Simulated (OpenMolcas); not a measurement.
# Cr²⁺: CASSCF and CASPT2 terms and fine-structure levels

Aim: the low terms and levels of Cr²⁺, with their order and spacing, then second-order correlation.

Program: OpenMolcas 26.06. Level of theory: state-averaged CASSCF and CASPT2, spin-orbit coupling by RASSI with atomic mean-field integrals. These are calculated values, not measurements, unless marked.

1 further run of the same task is left out (it didn't finish).

### Step 1. The system

- Species: Cr²⁺ (chromium, Z = 24, 22 electrons)
- Basis: ANO-RCC-VDZP [5s4p2d1f], 34 functions
- Scalar Hamiltonian: DKH3, point nucleus
- Inactive shells: 1s 2s 2p 3s 3p
- Active space: 4 electrons in 5 orbitals (3d)
- Some configurations of this space: 3d⁴
- Orbitals: optimised for the ground-state spin in each parity, averaged over the low roots

The outer shells:

3d4
```
3d [↑ ][↑ ][↑ ][↑ ][  ]
```

Each step is its own input file, run in one work folder so that later steps find the files of earlier ones. Labels, J, g values, rates, χT and fits are worked out afterwards by a script from the matrices that RASSI stores.

### Step 2. One- and two-electron integrals

a.inp reads:

```
&GATEWAY
Coord
1

Cr 0.0 0.0 0.0
Basis=ANO-RCC-VDZP
Group=XYZ
NoMove
AngMom=0.0 0.0 0.0
AMFI
&SEWARD
Relativistic=R03O02
```

On the command line:

```sh
> OMP_NUM_THREADS=1 MOLCAS_MEM=2252 MOLCAS_PROJECT=a pymolcas a.inp > a.log
```

The log of the run:

```text
Basis set label: CR.ANO-RCC...5S4P2D1F.

      Electronic valence basis set:
      ------------------
      Associated Effective Charge  24.000000 au
      Associated Actual Charge     24.000000 au
      Nuclear Model: Point charge

      Shell  nPrim  nBasis  Cartesian Spherical Contaminant
         s      21       5        X
         p      15       4        X
         d      10       2                 X
         f       6       1                 X
Relativistic=R03O02
                  Relativistic Douglas-Kroll-Hess integrals:
                    - DKH order of Hamiltonian: 3
                    - DKH order of Properties : 2
```

### Step 3. Reference wave functions, quintets of even parity, 5 roots

a.inp reads:

```
&RASSCF
FileOrb=start.orb
Symmetry=1
Spin=5
nActEl=4 0 0
Inactive=3 6
Ras2=5 0
CIRoot=5 5 1
SDav=5
CIMx=300
Iter=120 100
PrWF=0.3
OrbListing=Nothing
MaxOrb=0
Atom
>>> COPY $Project.JobIph JOB001
```

On the command line:

```sh
> OMP_NUM_THREADS=1 MOLCAS_MEM=2252 MOLCAS_PROJECT=a pymolcas a.inp > a.log
```

start.orb holds the contracted functions of the basis, ordered by shell, or the orbitals of the step before.

The log of the run, shortened:

```text
[...]
      Number of active orbitals                  5
[...]
      Spin quantum number                      2.0
[...]
      Active orbitals                            5   0
[...]
      Number of CSFs                             5
      Number of root(s) required                 5
[...]
      Convergence after  4 iterations
[...]
      Natural orbitals and occupation numbers for root  1
      sym 1:   1.000000   1.000000   0.000000   1.000000   1.000000
      Natural orbitals and occupation numbers for root  2
      sym 1:   0.000000   1.000000   1.000000   1.000000   1.000000
      Natural orbitals and occupation numbers for root  3
      sym 1:   1.000000   1.000000   1.000000  -0.000000   1.000000
::    RASSCF root number  1 Total energy:  -1048.87984384
::    RASSCF root number  2 Total energy:  -1048.87984384
::    RASSCF root number  3 Total energy:  -1048.87984384
::    RASSCF root number  4 Total energy:  -1048.87984384
::    RASSCF root number  5 Total energy:  -1048.87984384
```

### Step 4. CASSCF: triplets of even parity, 45 roots

a.inp reads:

```
&RASSCF
FileOrb=start.orb
Symmetry=1
Spin=3
nActEl=4 0 0
Inactive=3 6
Ras2=5 0
CIRoot=45 45 1
SDav=45
CIMx=300
Iter=120 100
PrWF=0.3
OrbListing=Nothing
MaxOrb=0
Atom
CIOnly
>>> COPY $Project.JobIph JOB002
```

The log of the run, shortened:

```text
[...]
      Number of active orbitals                  5
[...]
      Spin quantum number                      1.0
[...]
      Active orbitals                            5   0
[...]
      Number of CSFs                            45
      Number of root(s) required                45
[...]
      Natural orbitals and occupation numbers for root  1
      sym 1:   1.082623   0.573437   1.002240   0.794251   0.547449
      Natural orbitals and occupation numbers for root  2
      sym 1:   0.591165   1.109055   0.502487   0.834115   0.963178
      Natural orbitals and occupation numbers for root  3
      sym 1:   1.105067   0.514643   1.009837   0.715687   0.654766
::    RASSCF root number  1 Total energy:  -1048.79101581
::    RASSCF root number  2 Total energy:  -1048.79101581
::    RASSCF root number  3 Total energy:  -1048.79101581
[...]
::    RASSCF root number 27 Total energy:  -1048.76732698
::    RASSCF root number 28 Total energy:  -1048.76732698
::    RASSCF root number 29 Total energy:  -1048.76732698
::    RASSCF root number 30 Total energy:  -1048.76732698
```

CIOnly: the orbitals of an earlier block are kept, and only the CI is solved.

### Step 5. CASSCF: singlets of even parity, 50 roots

a.inp reads:

```
&RASSCF
FileOrb=start.orb
Symmetry=1
Spin=1
nActEl=4 0 0
Inactive=3 6
Ras2=5 0
CIRoot=50 50 1
SDav=50
CIMx=300
Iter=120 100
PrWF=0.3
OrbListing=Nothing
MaxOrb=0
Atom
CIOnly
>>> COPY $Project.JobIph JOB003
```

On the command line:

```sh
> OMP_NUM_THREADS=1 MOLCAS_MEM=2252 MOLCAS_PROJECT=a pymolcas a.inp > a.log
```

The log of the run, shortened:

```text
[...]
      Number of active orbitals                  5
[...]
      Spin quantum number                      0.0
[...]
      Active orbitals                            5   0
[...]
      Number of CSFs                            50
      Number of root(s) required                50
[...]
      Natural orbitals and occupation numbers for root  1
      sym 1:   1.174234   0.967658   0.378416   0.526106   0.953586
      Natural orbitals and occupation numbers for root  2
      sym 1:   0.366406   0.990065   1.162723   0.549767   0.931039
      Natural orbitals and occupation numbers for root  3
      sym 1:   1.118911   0.724377   1.056378   0.871477   0.228856
::    RASSCF root number  1 Total energy:  -1048.74660179
::    RASSCF root number  2 Total energy:  -1048.74660179
::    RASSCF root number  3 Total energy:  -1048.74660179
[...]
::    RASSCF root number 27 Total energy:  -1048.70389782
::    RASSCF root number 28 Total energy:  -1048.70389782
::    RASSCF root number 29 Total energy:  -1048.67553532
::    RASSCF root number 30 Total energy:  -1048.67553532
```

CIOnly: the orbitals of an earlier block are kept, and only the CI is solved.

### Step 6. State interaction with spin-orbit coupling

a.inp reads:

```
&RASSI
NrOfJobIphs=3 5 35 35
1 2 3 4 5
1 2 3 4 5 6 7 8 9 10 11 12 13 14 15 16 17 18 19 20 21 22 23 24 25 26 27
28 29 30 31 32 33 34 35
1 2 3 4 5 6 7 8 9 10 11 12 13 14 15 16 17 18 19 20 21 22 23 24 25 26 27
28 29 30 31 32 33 34 35
IphNames
JOB001
JOB002
JOB003
EJob
SpinOrbit
DIPRint=1.0
SOCoupling=1000.0
Subsets=2
MEES
Property=10
'ANGMOM' 1 'ANGMOM' 2 'ANGMOM' 3 'MLTPL  1' 1 'MLTPL  1' 2 'MLTPL  1' 3
'AMFI' 1 'AMFI' 2 'AMFI' 3 'MLTPL  2' 6
SOProperty=3
'ANGMOM' 1 'ANGMOM' 2 'ANGMOM' 3
```

On the command line:

```sh
> OMP_NUM_THREADS=1 MOLCAS_MEM=2252 MOLCAS_PROJECT=a pymolcas a.inp > a.log
```

The log of the run:

```text
SPIN-FREE ENERGIES:
  (Shifted by EMIN (a.u.) =      -1048.8798438369)

 SF State       Relative EMIN(au)   Rel lowest level(eV)    D:o, cm**(-1)      L_eff

     1             0.0000000000        0.0000000000              0.0000         2.0
     2             0.0000000000        0.0000000000              0.0000         2.0
     3             0.0000000000        0.0000000000              0.0000         2.0
     4             0.0000000000        0.0000000000              0.0000         2.0
     5             0.0000000000        0.0000000000              0.0000         2.0
     6             0.0888280294        2.4171338166          19495.4990         5.0
     7             0.0888280294        2.4171338166          19495.4990         5.0
     8             0.0888280294        2.4171338166          19495.4990         5.0
     9             0.0888280294        2.4171338166          19495.4990         5.0
    10             0.0888280294        2.4171338166          19495.4990         5.0
    11             0.0888280294        2.4171338166          19495.4990         5.0
    12             0.0888280294        2.4171338166          19495.4990         5.0
    13             0.0888280294        2.4171338166          19495.4990         5.0
    14             0.0888280294        2.4171338166          19495.4990         5.0
    15             0.0888280294        2.4171338166          19495.4990         5.0
    16             0.0888280294        2.4171338166          19495.4990         5.0
    17             0.0990301858        2.6947486364          21734.6135         1.0
    18             0.0990301858        2.6947486364          21734.6135         1.0
    19             0.0990301858        2.6947486364          21734.6135         1.0
    20             0.1021295657        2.7790870604          22414.8488         3.0
    21             0.1021295657        2.7790870604          22414.8488         3.0
    22             0.1021295657        2.7790870604          22414.8488         3.0
    23             0.1021295657        2.7790870604          22414.8488         3.0
    24             0.1021295657        2.7790870604          22414.8488         3.0
    25             0.1021295657        2.7790870604          22414.8488         3.0
    26             0.1021295657        2.7790870604          22414.8488         3.0
    27             0.1125168541        3.0617395764          24694.5951         4.0
    28             0.1125168541        3.0617395764          24694.5951         4.0
    29             0.1125168541        3.0617395764          24694.5951         4.0
    30             0.1125168541        3.0617395764          24694.5951         4.0
    31             0.1125168541        3.0617395764          24694.5951         4.0
    32             0.1125168541        3.0617395764          24694.5951         4.0
    33             0.1125168541        3.0617395764          24694.5951         4.0
    34             0.1125168541        3.0617395764          24694.5951         4.0
    35             0.1125168541        3.0617395764          24694.5951         4.0
    41             0.1332420441        3.6257007249          29243.2485         6.0
    42             0.1332420441        3.6257007249          29243.2485         6.0
    43             0.1332420441        3.6257007249          29243.2485         6.0
    44             0.1332420441        3.6257007249          29243.2485         6.0
    45             0.1332420441        3.6257007249          29243.2485         6.0
Eigenvalues of complex Hamiltonian:
   -----------------------------------
  (Shifted by EMIN (a.u.) =      -1048.8798438369)

 SO State       Relative EMIN(au)   Rel lowest level(eV)    D:o, cm**(-1)     J-value

     1            -0.0018318912        0.0000000000              0.0000        -0.0
     2            -0.0015234630        0.0083927606             67.6922         0.7
     3            -0.0015234630        0.0083927606             67.6922         0.9
     4            -0.0015234630        0.0083927606             67.6922         0.7
     5            -0.0009163502        0.0249131395            200.9380         1.4
     6            -0.0009163502        0.0249131395            200.9380         1.4
     7            -0.0009163502        0.0249131395            200.9380         1.6
     8            -0.0009163502        0.0249131395            200.9380         1.6
     9            -0.0009163502        0.0249131395            200.9380         1.8
    10            -0.0000274114        0.0491023977            396.0375         2.3
    11            -0.0000274114        0.0491023977            396.0375         2.9
    12            -0.0000274114        0.0491023977            396.0375         2.0
    13            -0.0000274114        0.0491023977            396.0375         2.5
    14            -0.0000274114        0.0491023977            396.0375         2.4
    15            -0.0000274114        0.0491023977            396.0375         2.3
    16            -0.0000274114        0.0491023977            396.0375         2.2
    17             0.0011230741        0.0804087016            648.5399         2.9
    18             0.0011230741        0.0804087016            648.5399         3.5
    19             0.0011230741        0.0804087016            648.5399         3.7
    20             0.0011230741        0.0804087016            648.5399         1.8
    21             0.0011230741        0.0804087016            648.5399         3.7
    22             0.0011230741        0.0804087016            648.5399         2.6
    23             0.0011230741        0.0804087016            648.5399         2.6
    24             0.0011230741        0.0804087016            648.5399         3.7
    25             0.0011230741        0.0804087016            648.5399         3.6
    26             0.0879850950        2.4440447028          19712.5499         3.0
    27             0.0879850950        2.4440447028          19712.5499         3.3
    28             0.0879850950        2.4440447028          19712.5499         3.0
    29             0.0879850950        2.4440447028          19712.5499         3.5
    30             0.0879850950        2.4440447028          19712.5499         3.5
    31             0.0879850950        2.4440447028          19712.5499         3.2
    32             0.0879850950        2.4440447028          19712.5499         2.9
    33             0.0879850950        2.4440447028          19712.5499         2.6
    34             0.0879850950        2.4440447028          19712.5499         3.4
    35             0.0886303179        2.4616021118          19854.1600         3.2
    36             0.0886303179        2.4616021118          19854.1600         4.1
    37             0.0886303179        2.4616021118          19854.1600         3.2
    38             0.0886303179        2.4616021118          19854.1600         4.3
    39             0.0886303179        2.4616021118          19854.1600         3.6
    40             0.0886303179        2.4616021118          19854.1600         4.6
    41             0.0886303179        2.4616021118          19854.1600         3.7
Weights of the five most important spin-orbit-free states for each spin-orbit state.

 SO State  Total energy (au)           Spin-free states, spin, and weights
 -------------------------------------------------------------------------------------------------------
    1        -0.001832       2 2.0  0.1998    4 2.0  0.1998    5 2.0  0.1998    1 2.0  0.1998    3 2.0  0.1998
    2        -0.001523       3 2.0  0.3141    5 2.0  0.2880    1 2.0  0.2022    2 2.0  0.1139    4 2.0  0.0812
    3        -0.001523       4 2.0  0.3183    2 2.0  0.2469    3 2.0  0.1932    1 2.0  0.1445    5 2.0  0.0965
    4        -0.001523       1 2.0  0.2529    2 2.0  0.2389    5 2.0  0.2151    4 2.0  0.2001    3 2.0  0.0924
    5        -0.000916       4 2.0  0.2607    5 2.0  0.2532    3 2.0  0.1767    1 2.0  0.1752    2 2.0  0.1339
    6        -0.000916       3 2.0  0.2638    1 2.0  0.2269    2 2.0  0.1901    4 2.0  0.1893    5 2.0  0.1295
    7        -0.000916       2 2.0  0.2560    3 2.0  0.2222    1 2.0  0.2096    4 2.0  0.1762    5 2.0  0.1357
    8        -0.000916       4 2.0  0.2487    5 2.0  0.2301    1 2.0  0.2070    2 2.0  0.2004    3 2.0  0.1136
    9        -0.000916       5 2.0  0.2512    3 2.0  0.2234    2 2.0  0.2193    1 2.0  0.1809    4 2.0  0.1248
   10        -0.000027       5 2.0  0.3339    4 2.0  0.2754    2 2.0  0.2045    3 2.0  0.1057    1 2.0  0.0802
   11        -0.000027       3 2.0  0.3217    2 2.0  0.2610    5 2.0  0.1979    1 2.0  0.1263    4 2.0  0.0929
   12        -0.000027       5 2.0  0.3560    2 2.0  0.3088    4 2.0  0.1972    3 2.0  0.0746    1 2.0  0.0632
```

These steps took 32 s in all on 1 thread, shared host.

Spin-free terms, from the roots grouped by L:

```csv
configuration,term,E (eV)
3d⁴,⁵D,0.0000
3d⁴,³H,2.4171
3d⁴,³P,2.6947
3d⁴,³F,2.7791
3d⁴,³G,3.0617
3d⁴,¹I,3.6257
3d⁴,¹G,3.8206
3d⁴,³D,3.9642
3d⁴,¹S,4.4598
3d⁴,¹D,4.7877
```

Levels with spin-orbit coupling, from the RASSI matrices grouped by J:

```
Configuration  Term  J  E (eV)  Leading %  Second
          3d⁴    ⁵D  0  0.0000        100        
          3d⁴    ⁵D  1  0.0084        100        
          3d⁴    ⁵D  2  0.0249        100        
          3d⁴    ⁵D  3  0.0491        100        
          3d⁴    ⁵D  4  0.0804        100        
          3d⁴    ³H  4  2.4440        100        
          3d⁴    ³H  5  2.4616        100        
          3d⁴    ³H  6  2.4817        100        
          3d⁴    ³P  0  2.6476        100        
          3d⁴    ³P  1  2.6982        100        
          3d⁴    ³P  2  2.7911        100        
          3d⁴    ³F  2  2.8142        100        
          3d⁴    ³F  3  2.8209         98        
          3d⁴    ³F  4  2.8314         98    2 ³G
          3d⁴    ³G  3  3.0923         98        
          3d⁴    ³G  4  3.1141         98    2 ³F
          3d⁴    ³G  5  3.1329        100        
          3d⁴    ¹I  6  3.6768        100        
          3d⁴    ¹G  4  3.8759        100        
          3d⁴    ³D  3  4.0085        100        
          3d⁴    ³D  2  4.0160        100        
          3d⁴    ³D  1  4.0227        100        
          3d⁴    ¹S  0  4.5140        100        
          3d⁴    ¹D  2  4.8414        100
```

The table of levels holds 24 of 25 computed; the rest, higher up, is left out.

Transitions at CASSCF energies (vacuum wavelengths; branching counts decays inside the model space alone):

```csv
upper,lower,type,λ (nm),A (s-1),branching %
3d⁴ ³D₁,3d⁴ ⁵D₀,M1,308.2,5.11e-02,32.2
3d⁴ ³D₂,3d⁴ ⁵D₁,M1,309.4,4.19e-02,33.3
3d⁴ ³D₂,3d⁴ ⁵D₂,M1,310.7,3.68e-02,29.2
3d⁴ ³D₃,3d⁴ ⁵D₄,M1,315.6,8.57e-02,54.5
3d⁴ ³F₃,3d⁴ ⁵D₂,M1,443.4,3.79e-02,24.7
3d⁴ ³F₂,3d⁴ ⁵D₂,M1,444.5,4.15e-02,56.3
3d⁴ ³F₄,3d⁴ ⁵D₃,M1,445.6,3.68e-02,17.1
3d⁴ ³F₃,3d⁴ ⁵D₃,M1,447.3,1.01e-01,65.4
3d⁴ ³F₄,3d⁴ ⁵D₄,M1,450.7,1.77e-01,82.4
3d⁴ ³P₂,3d⁴ ⁵D₃,M1,452.2,1.65e-01,91.2
3d⁴ ³P₁,3d⁴ ⁵D₂,M1,463.8,2.38e-01,88.1
3d⁴ ³P₀,3d⁴ ⁵D₁,M1,469.8,3.06e-01,99.9
3d⁴ ¹D₂,3d⁴ ³P₂,M1,604.7,4.16e-02,16.7
3d⁴ ¹D₂,3d⁴ ³F₂,M1,611.6,4.99e-02,20.1
3d⁴ ¹D₂,3d⁴ ³F₃,M1,613.6,1.00e-01,40.2
3d⁴ ¹S₀,3d⁴ ³P₁,M1,682.8,4.02e-01,100.0
3d⁴ ¹G₄,3d⁴ ³H₄,M1,865.9,4.67e-02,21.7
3d⁴ ¹G₄,3d⁴ ³H₅,M1,876.6,6.49e-02,30.2
3d⁴ ¹I₆,3d⁴ ³H₅,M1,1020,2.27e-02,42.8
3d⁴ ¹I₆,3d⁴ ³H₆,M1,1037,3.03e-02,57.2
3d⁴ ¹G₄,3d⁴ ³F₃,M1,1175,3.26e-02,15.2
3d⁴ ¹G₄,3d⁴ ³F₄,M1,1187,5.99e-02,27.9
```

[end of part 1 of 2]
